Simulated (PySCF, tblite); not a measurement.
# C₅H₈PSi radical: changes of charge, part 3 of 4

tblite 0.8.0 and PySCF 2.14.0. Atoms count from 0. The steps go on from the part before.

## 19. Single point (C5H8PSi+ (triplet)): PBE0-D3(BJ)/ma-def2-SVP in N,N-dimethylformamide

Geometry: GFN2-xTB.

The job: settings as JSON, then the geometry in Å.

```
{"job": {"kind": "sp", "xc": "PBE0", "basis": "ma-def2-SVP", "d3": "d3bj", "grid": 2, "solvent": "N,N-dimethylformamide"}, "charge": 1, "multiplicity": 3}
C     -2.358341     0.915562     0.515275
C     -1.102763     0.224887     0.172792
C      0.172163     0.739547     0.581736
Si     1.557220    -0.355970    -0.032940
P      3.752280    -0.649339    -0.069152
C      0.275798    -1.458359    -0.794681
C     -1.022146    -0.955723    -0.564359
H     -2.351074     1.933343     0.119039
H     -3.224874     0.389271     0.125970
H     -2.454819     1.016121     1.598497
H      0.220558     1.642394     1.171146
H      3.961712    -0.227444     1.248184
H      4.035308     0.611720    -0.604299
H      0.420706    -2.369266    -1.349511
H     -1.902482    -1.455262    -0.935147
```

The log of the run:

```text
final grid: 122872 points
cycle   1  E = -825.1154680217  dE = -6.701e-04  |g| = 1.537e-02  |ddm| = 5.991e-01
cycle   2  E = -825.1153902148  dE =  7.781e-05  |g| = 1.957e-02  |ddm| = 8.634e-02
cycle   3  E = -825.1156404228  dE = -2.502e-04  |g| = 3.841e-03  |ddm| = 4.964e-02
cycle   4  E = -825.1156490124  dE = -8.590e-06  |g| = 9.635e-04  |ddm| = 1.219e-02
cycle   5  E = -825.1156496150  dE = -6.026e-07  |g| = 4.201e-04  |ddm| = 3.813e-03
cycle   6  E = -825.1156497447  dE = -1.297e-07  |g| = 1.877e-04  |ddm| = 1.815e-03
cycle   7  E = -825.1156497752  dE = -3.048e-08  |g| = 5.130e-05  |ddm| = 6.537e-04
cycle   8  E = -825.1156497836  dE = -8.324e-09  |g| = 2.565e-05  |ddm| = 5.508e-04
converged SCF energy = -825.1156497836
```

Wall time 28 s (1 thread of Arm Neoverse N1, shared host); peak memory 0.73 GiB.

## 20. Single point (C5H8PSi+ (triplet)): PBE0-D3(BJ)/ma-def2-SVP in acetonitrile

Geometry: GFN2-xTB.

Settings changed since step 19:

```diff
@@ -1,2 +1,2 @@
-{"job": {"kind": "sp", "xc": "PBE0", "basis": "ma-def2-SVP", "d3": "d3bj", "grid": 2, "solvent": "N,N-dimethylformamide"}, "charge": 1, "multiplicity": 3}
+{"job": {"kind": "sp", "xc": "PBE0", "basis": "ma-def2-SVP", "d3": "d3bj", "grid": 2, "solvent": "acetonitrile"}, "charge": 1, "multiplicity": 3}
 C     -2.358341     0.915562     0.515275
```

The log of the run:

```text
final grid: 122872 points
cycle   1  E = -825.1153745084  dE = -6.675e-04  |g| = 1.535e-02  |ddm| = 5.981e-01
cycle   2  E = -825.1152967030  dE =  7.781e-05  |g| = 1.955e-02  |ddm| = 8.627e-02
cycle   3  E = -825.1155464668  dE = -2.498e-04  |g| = 3.837e-03  |ddm| = 4.960e-02
cycle   4  E = -825.1155550372  dE = -8.570e-06  |g| = 9.618e-04  |ddm| = 1.217e-02
cycle   5  E = -825.1155556372  dE = -6.000e-07  |g| = 4.189e-04  |ddm| = 3.797e-03
cycle   6  E = -825.1155557662  dE = -1.290e-07  |g| = 1.874e-04  |ddm| = 1.807e-03
cycle   7  E = -825.1155557966  dE = -3.036e-08  |g| = 5.115e-05  |ddm| = 6.521e-04
cycle   8  E = -825.1155558048  dE = -8.270e-09  |g| = 2.560e-05  |ddm| = 5.489e-04
converged SCF energy = -825.1155558048
```

Run time: 28 s. Hardware: 1 thread of Arm Neoverse N1, shared host; peak memory 0.74 GiB.

## 21. Single point (C₅H₈PSi−): PBE0-D3(BJ)/ma-def2-SVP

Geometry: GFN2-xTB, that of another charge or spin state.

The job: settings as JSON, then the geometry in Å.

```
{"job": {"kind": "sp", "xc": "PBE0", "basis": "ma-def2-SVP", "d3": "d3bj", "grid": 2}, "charge": -1, "multiplicity": 1}
C     -2.308062     0.908176     0.542676
C     -1.005788     0.269557     0.186052
C      0.216363     0.828683     0.444381
Si     1.504631    -0.301897    -0.242594
P      3.685114    -0.646438     0.039803
C      0.232496    -1.540639    -0.754358
C     -0.985074    -1.011449    -0.460442
H     -2.153633     1.861806     1.041360
H     -2.905196     1.075550    -0.354325
H     -2.880312     0.256335     1.203095
H      0.320414     1.795012     0.907393
H      3.751356     0.045516     1.239826
H      4.077981     0.473985    -0.680577
H      0.355332    -2.485395    -1.252501
H     -1.914448    -1.512825    -0.684704
```

The log of the run:

```text
coarse grid: 13640 points
cycle   1  E = -825.1037440823  dE =  9.231e-01  |g| = 6.806e-01  |ddm| = 9.819e+00
cycle   2  E = -824.6152038815  dE =  4.885e-01  |g| = 1.387e+00  |ddm| = 3.591e+01
cycle   3  E = -825.2607968703  dE = -6.456e-01  |g| = 1.437e-01  |ddm| = 3.418e+01
cycle   4  E = -825.2645913187  dE = -3.794e-03  |g| = 1.026e-01  |ddm| = 9.243e-01
cycle   5  E = -825.2674952067  dE = -2.904e-03  |g| = 3.067e-02  |ddm| = 3.384e-01
cycle   6  E = -825.2677840155  dE = -2.888e-04  |g| = 4.950e-03  |ddm| = 1.537e-01
cycle   7  E = -825.2677932749  dE = -9.259e-06  |g| = 2.016e-03  |ddm| = 6.519e-02
final grid: 122872 points
cycle   8  E = -825.3696201450  dE = -1.997e-05  |g| = 7.954e-03  |ddm| = 1.804e-01
cycle   9  E = -825.3695832962  dE =  3.685e-05  |g| = 1.316e-02  |ddm| = 1.078e-01
cycle  10  E = -825.3696382632  dE = -5.497e-05  |g| = 1.885e-03  |ddm| = 6.986e-02
cycle  11  E = -825.3696393721  dE = -1.109e-06  |g| = 2.584e-04  |ddm| = 7.259e-03
cycle  12  E = -825.3696393880  dE = -1.590e-08  |g| = 1.257e-04  |ddm| = 2.110e-03
cycle  13  E = -825.3696393922  dE = -4.168e-09  |g| = 2.873e-05  |ddm| = 6.182e-04
converged SCF energy = -825.3696393922
```

Run time: 18 s. Hardware: 1 thread of Arm Neoverse N1, shared host; peak memory 0.62 GiB.

## 22. Relaxing the molecule with GFN2-xTB

This step treats C₅H₈PSi−, `C[c-]1cc[si](P)c1`.

The job: settings as JSON, then the geometry in Å.

```
{"job": {"kind": "relax", "xc": "GFN2-xTB", "basis": "xTB"}, "charge": -1, "multiplicity": 1}
C     -2.291800     0.902100     0.537400
C     -1.016500     0.278200     0.163000
C      0.233800     0.821100     0.447600
Si     1.502100    -0.287300    -0.263200
P      3.681900    -0.650300     0.051100
C      0.221500    -1.542400    -0.763100
C     -0.984700    -1.005600    -0.471400
H     -2.142200     1.870800     1.046400
H     -2.896200     1.068700    -0.355600
H     -2.889700     0.253700     1.208400
H      0.313500     1.791000     0.900500
H      3.742900     0.038800     1.239700
H      4.066800     0.476300    -0.664000
H      0.362800    -2.487300    -1.261400
H     -1.921900    -1.495900    -0.684200
```

The log of the run:

```text
step      E/eV     max force
  0    -520.81461    2.033
  1    -520.90537    0.727
  2    -520.92979    0.655
  3    -520.97354    0.828
  4    -521.02133    0.809
  5    -521.04750    0.572
  6    -521.06518    0.330
  7    -521.07781    0.331
  8    -521.08580    0.298
  9    -521.09407    0.200
 10    -521.09930    0.204
 11    -521.10485    0.248
 12    -521.11024    0.233
 13    -521.11553    0.180
 14    -521.11978    0.190
 15    -521.12328    0.216
 16    -521.12675    0.188
 17    -521.13057    0.176
 18    -521.13429    0.159
 19    -521.13788    0.205
 20    -521.14195    0.246
 21    -521.14692    0.214
 22    -521.15191    0.174
 23    -521.15524    0.129
 24    -521.15675    0.093
 25    -521.15759    0.068
 26    -521.15857    0.079
 27    -521.15980    0.113
 28    -521.16125    0.122
 29    -521.16280    0.106
 30    -521.16437    0.096
 31    -521.16594    0.104
 32    -521.16749    0.108
 33    -521.16907    0.107
 34    -521.17075    0.115
 35    -521.17260    0.112
 36    -521.17472    0.153
 37    -521.17698    0.145
 38    -521.17912    0.138
 39    -521.18091    0.103
 40    -521.18218    0.088
 41    -521.18310    0.110
 42    -521.18408    0.086
 43    -521.18526    0.069
 44    -521.18600    0.064
 45    -521.18694    0.065
 46    -521.18761    0.062
 47    -521.18817    0.055
 48    -521.18854    0.040
 49    -521.18880    0.046
 50    -521.18907    0.054
 51    -521.18949    0.053
 52    -521.19010    0.068
 53    -521.19086    0.068
 54    -521.19149    0.060
 55    -521.19216    0.066
 56    -521.19308    0.089
 57    -521.19492    0.114
 58    -521.19710    0.144
 59    -521.19821    0.183
 60    -521.19947    0.134
 61    -521.20024    0.089
 62    -521.20130    0.059
 63    -521.20229    0.072
 64    -521.20343    0.084
 65    -521.20445    0.074
 66    -521.20533    0.063
 67    -521.20609    0.054
 68    -521.20693    0.081
 69    -521.20789    0.109
 70    -521.20907    0.072
 71    -521.20991    0.052
 72    -521.21019    0.044
 73    -521.21042    0.062
 74    -521.21084    0.081
 75    -521.21134    0.082
 76    -521.21188    0.060
 77    -521.21233    0.077
 78    -521.21281    0.090
 79    -521.21340    0.089
 80    -521.21401    0.078
 81    -521.21453    0.073
 82    -521.21498    0.078
 83    -521.21542    0.086
 84    -521.21608    0.102
 85    -521.21701    0.079
 86    -521.21877    0.131
 87    -521.21911    0.051
 88    -521.21950    0.041
 89    -521.22004    0.083
 90    -521.22042    0.055
 91    -521.22142    0.052
 92    -521.22194    0.053
 93    -521.22237    0.054
 94    -521.22272    0.069
 95    -521.22293    0.073
 96    -521.22344    0.048
 97    -521.22381    0.037
 98    -521.22412    0.032
 99    -521.22434    0.035
100    -521.22456    0.034
101    -521.22474    0.023
102    -521.22484    0.017
103    -521.22489    0.018
104    -521.22493    0.018
105    -521.22496    0.017
106    -521.22499    0.017
107    -521.22502    0.017
108    -521.22504    0.016
109    -521.22506    0.013
110    -521.22508    0.013
111    -521.22510    0.016
112    -521.22513    0.018
113    -521.22517    0.021
114    -521.22522    0.026
115    -521.22530    0.027
116    -521.22538    0.028
117    -521.22544    0.020
118    -521.22547    0.017
119    -521.22550    0.013
120    -521.22551    0.011
121    -521.22553    0.008
```

Along the way: (not every step is listed)

| step | energy from step 0 (eV) | largest force (eV/Å) |
| --- | --- | --- |
| 0 | 0.0000 | 2.0329 |
| 1 | -0.0908 | 0.7271 |
| 2 | -0.1152 | 0.6553 |
| 3 | -0.1589 | 0.8279 |
| 4 | -0.2067 | 0.8093 |
| 5 | -0.2329 | 0.5720 |
| 6 | -0.2506 | 0.3302 |
| 7 | -0.2632 | 0.3313 |
| 8 | -0.2712 | 0.2978 |
| 18 | -0.3197 | 0.1594 |
| 28 | -0.3466 | 0.1220 |
| 38 | -0.3645 | 0.1379 |
| 48 | -0.3739 | 0.0396 |
| 58 | -0.3825 | 0.1437 |
| 68 | -0.3923 | 0.0806 |
| 78 | -0.3982 | 0.0899 |
| 88 | -0.4049 | 0.0407 |
| 98 | -0.4095 | 0.0322 |
| 108 | -0.4104 | 0.0159 |
| 116 | -0.4108 | 0.0283 |
| 117 | -0.4108 | 0.0197 |
| 118 | -0.4109 | 0.0175 |
| 119 | -0.4109 | 0.0129 |
| 120 | -0.4109 | 0.0114 |
| 121 | -0.4109 | 0.0075 |

Distances of close pairs at the start and the end, largest changes first:

| bond | before (Å) | after (Å) | change (Å) |
| --- | --- | --- | --- |
| C0–C1 | 1.468 | 1.505 | +0.037 |
| C2–Si3 | 1.828 | 1.865 | +0.037 |
| C1–C2 | 1.392 | 1.358 | -0.035 |
| Si3–P4 | 2.232 | 2.253 | +0.021 |
| C0–H9 | 1.108 | 1.094 | -0.015 |
| C0–H7 | 1.104 | 1.090 | -0.014 |
| C2–H10 | 1.073 | 1.085 | +0.012 |
| P4–H12 | 1.389 | 1.379 | -0.010 |

The final coordinates are the input of the step that follows.

## 23. Harmonic vibrations with GFN2-xTB

The job: settings as JSON, then the geometry in Å.

```
{"job": {"kind": "ir", "xc": "GFN2-xTB", "basis": "xTB"}, "charge": -1, "multiplicity": 1}
C     -2.343042     0.800870     0.618779
C     -0.991268     0.273595     0.218085
C      0.192711     0.864434     0.523156
Si     1.519571     0.074457    -0.522150
P      3.365101    -0.480111     0.645078
C      0.367171    -1.362475    -0.816805
C     -0.887354    -0.944879    -0.518753
H     -2.242292     1.699263     1.228459
H     -2.940349     1.051608    -0.263347
H     -2.901969     0.056265     1.192513
H      0.207255     1.831212     1.016385
H      3.881855     0.792524     0.522550
H      4.023702    -0.888817    -0.495453
H      0.520394    -2.240721    -1.435774
H     -1.789139    -1.495268    -0.781463
```

The log of the run:

```text
mode    cm-1     km/mol
  1      68.1      3.60
  2      74.0      1.52
  3      89.2      0.28
  4     109.9      1.71
  5     215.1      3.44
  6     322.4      4.09
  7     332.9      1.39
  8     398.2     29.40
  9     512.6      4.70
 10     520.6     57.54
 11     596.0      6.60
 12     709.1      0.37
 13     723.8     13.88
 14     732.3     21.49
 15     766.1     26.19
 16     786.6     12.07
 17     823.8     29.72
 18     867.5      1.09
 19     916.6      7.91
 20    1001.0     26.70
 21    1021.0      2.59
 22    1123.4      9.76
 23    1139.3     36.55
 24    1186.4     17.44
 25    1256.1     14.02
 26    1382.6      4.04
 27    1391.9     15.08
 28    1437.7    146.51
 29    1502.2      0.22
 30    1509.0      4.41
 31    1564.6      8.35
 32    2271.0    151.52
 33    2388.9    243.51
 34    2926.4     82.13
 35    2939.9     74.40
 36    2952.1    221.24
 37    2981.8    125.43
 38    2987.1    204.85
 39    2994.6    114.25
ZPE 284.242  H(298)-E 310.206  G(298)-E 195.728 kJ/mol  S 383.96 J/(mol K)
```

The strongest bands and the atoms that carry them (share of the mass-weighted mode):

| cm⁻¹ | km/mol | atoms |
| --- | --- | --- |
| 1438 | 146.5 | C6 36 %, C1 26 %, C5 19 %, C2 12 % |
| 2271 | 151.5 | H12 49 %, H11 48 % |
| 2389 | 243.5 | H11 48 %, H12 48 % |
| 2926 | 82.1 | H8 69 %, H9 22 % |
| 2952 | 221.2 | H9 58 %, H8 21 %, H14 12 % |
| 2982 | 125.4 | H10 79 % |
| 2987 | 204.8 | H13 79 % |
| 2995 | 114.2 | H7 81 %, H10 10 % |

## 24. Single point (C₅H₈PSi radical): PBE0-D3(BJ)/ma-def2-SVP

Geometry: GFN2-xTB, that of another charge or spin state.

Settings changed since step 23:

```diff
@@ -1,2 +1,2 @@
-{"job": {"kind": "ir", "xc": "GFN2-xTB", "basis": "xTB"}, "charge": -1, "multiplicity": 1}
+{"job": {"kind": "sp", "xc": "PBE0", "basis": "ma-def2-SVP", "d3": "d3bj", "grid": 2}, "charge": 0, "multiplicity": 2}
 C     -2.343042     0.800870     0.618779
```

The log of the run:

```text
coarse grid: 13640 points
cycle   1  E = -825.1324682518  dE =  8.702e-01  |g| = 3.437e-01  |ddm| = 7.073e+00
cycle   2  E = -825.0364147423  dE =  9.605e-02  |g| = 5.202e-01  |ddm| = 2.832e+00
cycle   3  E = -825.2115677045  dE = -1.752e-01  |g| = 6.056e-02  |ddm| = 1.746e+00
cycle   4  E = -825.2131619403  dE = -1.594e-03  |g| = 4.489e-02  |ddm| = 2.296e-01
cycle   5  E = -825.2143591818  dE = -1.197e-03  |g| = 1.578e-02  |ddm| = 1.264e-01
cycle   6  E = -825.2145383347  dE = -1.792e-04  |g| = 4.161e-03  |ddm| = 5.465e-02
cycle   7  E = -825.2145720534  dE = -3.372e-05  |g| = 1.643e-03  |ddm| = 3.797e-02
cycle   8  E = -825.2145763479  dE = -4.295e-06  |g| = 6.289e-04  |ddm| = 1.372e-02
final grid: 122872 points
cycle   9  E = -825.3164796357  dE = -2.032e-05  |g| = 5.054e-03  |ddm| = 9.048e-02
cycle  10  E = -825.3164676712  dE =  1.196e-05  |g| = 6.666e-03  |ddm| = 3.109e-02
cycle  11  E = -825.3164952884  dE = -2.762e-05  |g| = 8.585e-04  |ddm| = 1.793e-02
cycle  12  E = -825.3164957466  dE = -4.582e-07  |g| = 2.516e-04  |ddm| = 1.949e-03
cycle  13  E = -825.3164958763  dE = -1.297e-07  |g| = 1.746e-04  |ddm| = 1.134e-03
cycle  14  E = -825.3164960096  dE = -1.333e-07  |g| = 1.194e-04  |ddm| = 1.095e-03
cycle  15  E = -825.3164961834  dE = -1.738e-07  |g| = 5.923e-05  |ddm| = 2.234e-03
cycle  16  E = -825.3164962191  dE = -3.569e-08  |g| = 3.542e-05  |ddm| = 1.261e-03
cycle  17  E = -825.3164962215  dE = -2.383e-09  |g| = 2.005e-05  |ddm| = 2.405e-04
converged SCF energy = -825.3164962215
```

It took 40 s on 1 thread of Arm Neoverse N1, shared host; peak memory 0.62 GiB.

## 25. Single point (C5H8PSi−, C[c-]1cc[si](P)c1): PBE0-D3(BJ)/ma-def2-SVP

Geometry: GFN2-xTB.

Settings changed since step 24:

```diff
@@ -1,2 +1,2 @@
-{"job": {"kind": "sp", "xc": "PBE0", "basis": "ma-def2-SVP", "d3": "d3bj", "grid": 2}, "charge": 0, "multiplicity": 2}
+{"job": {"kind": "sp", "xc": "PBE0", "basis": "ma-def2-SVP", "d3": "d3bj", "grid": 2}, "charge": -1, "multiplicity": 1}
 C     -2.343042     0.800870     0.618779
```

The log of the run:

```text
coarse grid: 13640 points
cycle   1  E = -825.1444300949  dE =  8.583e-01  |g| = 6.187e-01  |ddm| = 1.008e+01
cycle   2  E = -824.9046689923  dE =  2.398e-01  |g| = 1.066e+00  |ddm| = 7.965e+00
cycle   3  E = -825.2738144176  dE = -3.691e-01  |g| = 1.096e-01  |ddm| = 5.925e+00
cycle   4  E = -825.2759973153  dE = -2.183e-03  |g| = 8.063e-02  |ddm| = 6.704e-01
cycle   5  E = -825.2778237634  dE = -1.826e-03  |g| = 2.555e-02  |ddm| = 3.095e-01
cycle   6  E = -825.2780057490  dE = -1.820e-04  |g| = 3.195e-03  |ddm| = 7.141e-02
cycle   7  E = -825.2780097848  dE = -4.036e-06  |g| = 1.002e-03  |ddm| = 2.712e-02
final grid: 122872 points
cycle   8  E = -825.3800274858  dE = -2.096e-05  |g| = 6.994e-03  |ddm| = 1.762e-01
cycle   9  E = -825.3800049180  dE =  2.257e-05  |g| = 1.068e-02  |ddm| = 5.481e-02
cycle  10  E = -825.3800412221  dE = -3.630e-05  |g| = 1.852e-03  |ddm| = 3.288e-02
cycle  11  E = -825.3800423489  dE = -1.127e-06  |g| = 2.546e-04  |ddm| = 7.692e-03
cycle  12  E = -825.3800423649  dE = -1.596e-08  |g| = 1.160e-04  |ddm| = 1.610e-03
cycle  13  E = -825.3800423684  dE = -3.481e-09  |g| = 2.362e-05  |ddm| = 3.945e-04
converged SCF energy = -825.3800423684
```

Run time: 18 s. Hardware: 1 thread of Arm Neoverse N1, shared host; peak memory 0.62 GiB.

## 26. Single point (C5H8PSi−, C[c-]1cc[si](P)c1): PBE0-D3(BJ)/ma-def2-SVP in N,N-dimethylformamide

Geometry: GFN2-xTB.

Settings changed since step 25:

```diff
@@ -1,2 +1,2 @@
-{"job": {"kind": "sp", "xc": "PBE0", "basis": "ma-def2-SVP", "d3": "d3bj", "grid": 2}, "charge": -1, "multiplicity": 1}
+{"job": {"kind": "sp", "xc": "PBE0", "basis": "ma-def2-SVP", "d3": "d3bj", "grid": 2, "solvent": "N,N-dimethylformamide"}, "charge": -1, "multiplicity": 1}
 C     -2.343042     0.800870     0.618779
```

The log of the run:

```text
final grid: 122872 points
cycle   1  E = -825.4578780169  dE = -2.500e-03  |g| = 4.589e-02  |ddm| = 2.731e+00
cycle   2  E = -825.4576347937  dE =  2.432e-04  |g| = 5.704e-02  |ddm| = 4.827e-01
cycle   3  E = -825.4586322735  dE = -9.975e-04  |g| = 7.891e-03  |ddm| = 2.307e-01
cycle   4  E = -825.4586498986  dE = -1.763e-05  |g| = 1.874e-03  |ddm| = 3.046e-02
cycle   5  E = -825.4586512985  dE = -1.400e-06  |g| = 9.705e-04  |ddm| = 2.274e-02
cycle   6  E = -825.4586516060  dE = -3.075e-07  |g| = 2.815e-04  |ddm| = 6.329e-03
cycle   7  E = -825.4586516461  dE = -4.015e-08  |g| = 8.861e-05  |ddm| = 3.213e-03
cycle   8  E = -825.4586516509  dE = -4.759e-09  |g| = 2.674e-05  |ddm| = 1.125e-03
converged SCF energy = -825.4586516509
```

Wall time 19 s (1 thread of Arm Neoverse N1, shared host); peak memory 0.74 GiB.

## 27. Single point (C5H8PSi−, C[c-]1cc[si](P)c1): PBE0-D3(BJ)/ma-def2-SVP in acetonitrile

Geometry: GFN2-xTB.

Settings changed since step 26:

```diff
@@ -1,2 +1,2 @@
-{"job": {"kind": "sp", "xc": "PBE0", "basis": "ma-def2-SVP", "d3": "d3bj", "grid": 2, "solvent": "N,N-dimethylformamide"}, "charge": -1, "multiplicity": 1}
+{"job": {"kind": "sp", "xc": "PBE0", "basis": "ma-def2-SVP", "d3": "d3bj", "grid": 2, "solvent": "acetonitrile"}, "charge": -1, "multiplicity": 1}
 C     -2.343042     0.800870     0.618779
```

The log of the run:

```text
final grid: 122872 points
cycle   1  E = -825.4577716161  dE = -2.491e-03  |g| = 4.583e-02  |ddm| = 2.728e+00
cycle   2  E = -825.4575283367  dE =  2.433e-04  |g| = 5.698e-02  |ddm| = 4.823e-01
cycle   3  E = -825.4585237982  dE = -9.955e-04  |g| = 7.883e-03  |ddm| = 2.306e-01
cycle   4  E = -825.4585413797  dE = -1.758e-05  |g| = 1.869e-03  |ddm| = 3.036e-02
cycle   5  E = -825.4585427687  dE = -1.389e-06  |g| = 9.688e-04  |ddm| = 2.263e-02
cycle   6  E = -825.4585430749  dE = -3.062e-07  |g| = 2.807e-04  |ddm| = 6.297e-03
cycle   7  E = -825.4585431148  dE = -3.989e-08  |g| = 8.832e-05  |ddm| = 3.197e-03
cycle   8  E = -825.4585431195  dE = -4.712e-09  |g| = 2.663e-05  |ddm| = 1.115e-03
converged SCF energy = -825.4585431195
```

Wall time 19 s (1 thread of Arm Neoverse N1, shared host); peak memory 0.74 GiB.

## 28. Single point (C5H8PSi− (triplet)): PBE0-D3(BJ)/ma-def2-SVP

Geometry: GFN2-xTB, that of another charge or spin state.

The job: settings as JSON, then the geometry in Å.

```
{"job": {"kind": "sp", "xc": "PBE0", "basis": "ma-def2-SVP", "d3": "d3bj", "grid": 2}, "charge": -1, "multiplicity": 3}
C     -2.308062     0.908176     0.542676
C     -1.005788     0.269557     0.186052
C      0.216363     0.828683     0.444381
Si     1.504631    -0.301897    -0.242594
P      3.685114    -0.646438     0.039803
C      0.232496    -1.540639    -0.754358
C     -0.985074    -1.011449    -0.460442
H     -2.153633     1.861806     1.041360
H     -2.905196     1.075550    -0.354325
H     -2.880312     0.256335     1.203095
H      0.320414     1.795012     0.907393
H      3.751356     0.045516     1.239826
H      4.077981     0.473985    -0.680577
H      0.355332    -2.485395    -1.252501
H     -1.914448    -1.512825    -0.684704
```

The log of the run:

```text
coarse grid: 13640 points
cycle   1  E = -825.0654369093  dE =  9.614e-01  |g| = 4.367e-01  |ddm| = 7.645e+00
cycle   2  E = -824.8235272390  dE =  2.419e-01  |g| = 7.568e-01  |ddm| = 1.246e+02
cycle   3  E = -825.2022935200  dE = -3.788e-01  |g| = 6.911e-02  |ddm| = 8.561e+01
cycle   4  E = -825.2051756351  dE = -2.882e-03  |g| = 4.501e-02  |ddm| = 3.237e+00
cycle   5  E = -825.2067251475  dE = -1.550e-03  |g| = 1.615e-02  |ddm| = 3.549e+00
cycle   6  E = -825.2069960177  dE = -2.709e-04  |g| = 9.207e-03  |ddm| = 1.410e+00
cycle   7  E = -825.2072571349  dE = -2.611e-04  |g| = 5.144e-03  |ddm| = 3.151e+00
cycle   8  E = -825.2073724802  dE = -1.153e-04  |g| = 2.620e-03  |ddm| = 2.658e+00
cycle   9  E = -825.2074183719  dE = -4.589e-05  |g| = 1.428e-03  |ddm| = 2.777e+00
cycle  10  E = -825.2074267541  dE = -8.382e-06  |g| = 6.080e-04  |ddm| = 1.318e+00
final grid: 122872 points
cycle  11  E = -825.3087842264  dE = -4.315e-05  |g| = 4.986e-03  |ddm| = 3.481e+00
cycle  12  E = -825.3087675264  dE =  1.670e-05  |g| = 7.567e-03  |ddm| = 1.183e+00
cycle  13  E = -825.3088053529  dE = -3.783e-05  |g| = 9.895e-04  |ddm| = 4.367e-01
cycle  14  E = -825.3088064611  dE = -1.108e-06  |g| = 3.860e-04  |ddm| = 2.235e-01
cycle  15  E = -825.3088072770  dE = -8.159e-07  |g| = 3.310e-04  |ddm| = 4.456e-01
cycle  16  E = -825.3088075915  dE = -3.145e-07  |g| = 1.059e-04  |ddm| = 2.561e-01
cycle  17  E = -825.3088076747  dE = -8.321e-08  |g| = 6.557e-05  |ddm| = 1.400e-01
cycle  18  E = -825.3088077023  dE = -2.755e-08  |g| = 3.830e-05  |ddm| = 6.014e-02
cycle  19  E = -825.3088077081  dE = -5.893e-09  |g| = 2.162e-05  |ddm| = 1.934e-02
converged SCF energy = -825.3088077081
```

Wall time 41 s (1 thread of Arm Neoverse N1, shared host); peak memory 0.62 GiB.

(Part 3 of 4 ends here.)
